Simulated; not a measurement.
# AlPCl2: the cost of one run

Method: DFT PBE+D3(BJ), scalar-relativistic, plane waves, PAW.

18 further runs of the same task are left out: 18 set aside as unsound or not needed.

## (1) Starting point

Symmetry: P3m1, No. 156, trigonal system. Conventional cell: a = 3.982 Å, b = 3.982 Å, c = 33.960 Å, α = 90.00°, β = 90.00°, γ = 120.00°. Around Al (site symmetry 3m) lie 1 Cl at 2.02 Å and 3 P at 2.42 Å. Around P (site symmetry 3m) lie 1 Cl at 2.00 Å and 3 Al at 2.42 Å. Around Cl (site symmetry 3m) lie 1 Al at 2.02 Å. Cl (site symmetry 3m) has 1 P at 2.00 Å as nearest neighbours.

Coordinates:

```cif
data_structure
_symmetry_space_group_name_H-M 'P3m1'
_symmetry_Int_Tables_number 156
_cell_length_a 3.9820
_cell_length_b 3.9820
_cell_length_c 33.9600
_cell_angle_alpha 90.000
_cell_angle_beta 90.000
_cell_angle_gamma 120.000
_cell_volume 466.34
loop_
_atom_site_label
_atom_site_type_symbol
_atom_site_symmetry_multiplicity
_atom_site_Wyckoff_symbol
_atom_site_fract_x
_atom_site_fract_y
_atom_site_fract_z
_atom_site_occupancy
Al1 Al 1 b 0.33333 0.66667 0.48291 1
P1 P 1 c 0.66667 0.33333 0.46109 1
Cl1 Cl 1 b 0.33333 0.66667 0.54253 1
Cl2 Cl 1 c 0.66667 0.33333 0.40219 1
```

This is the geometry of the first run shown, built on a cell relaxed beforehand with the same method.

## (2) The scan

Atoms count from 1 in the order of the input.

The lattice constant and the thickness of a sheet are varied, nothing relaxed.

First coordinate, lattice constant a of the sheet (both vectors scaled alike): 7 values from 3.773 to 4.087 Å. Second coordinate, thickness: height of Cl3 above Cl4, all heights scaled alike: 7 values from 4.680 to 5.194 Å.

Nothing else is relaxed. Points are written as (first, second).

## (3) The run at (3.982 Å, 4.766 Å)

The sheet is isolated along c: the input cuts the Coulomb interaction between periodic copies.

input.yaml

```yaml
crystal:
  lattice:
    - [3.982, 0.0, 0.0]
    - [-1.991, 3.4485131579, 0.0]
    - [0.0, 0.0, 33.96]
  atoms:
    - { symbol: Al, position: [0.3333333333, 0.6666666667, 0.4829056052] }
    - { symbol: P, position: [0.6666666667, 0.3333333333, 0.4610860507] }
    - { symbol: Cl, position: [0.3333333333, 0.6666666667, 0.5425344344] }
    - { symbol: Cl, position: [0.6666666667, 0.3333333333, 0.402192856] }
  periodic: [true, true, false]
basis:
  ecutwfc: 420
kpoints:
  mp_grid: { grid: [9, 9, 1] }
hamiltonian:
  xc: pbe
  dispersion: d3bj
scf:
  occupations: { method: gaussian, width: 0.02 }
output:
  forces: true
  stress: true
  eigenvalues: true
```

Command:

```
$ dft run input.yaml --threads 1 --pin off --max-ram 3072MiB --backend cpu --events-out ev --progress --plain --runs-dir out
```

Q: Estimate wall time and peak memory on 1 thread of Arm Neoverse V1, shared host.

About 10 s, with a peak of 0.48 GiB.
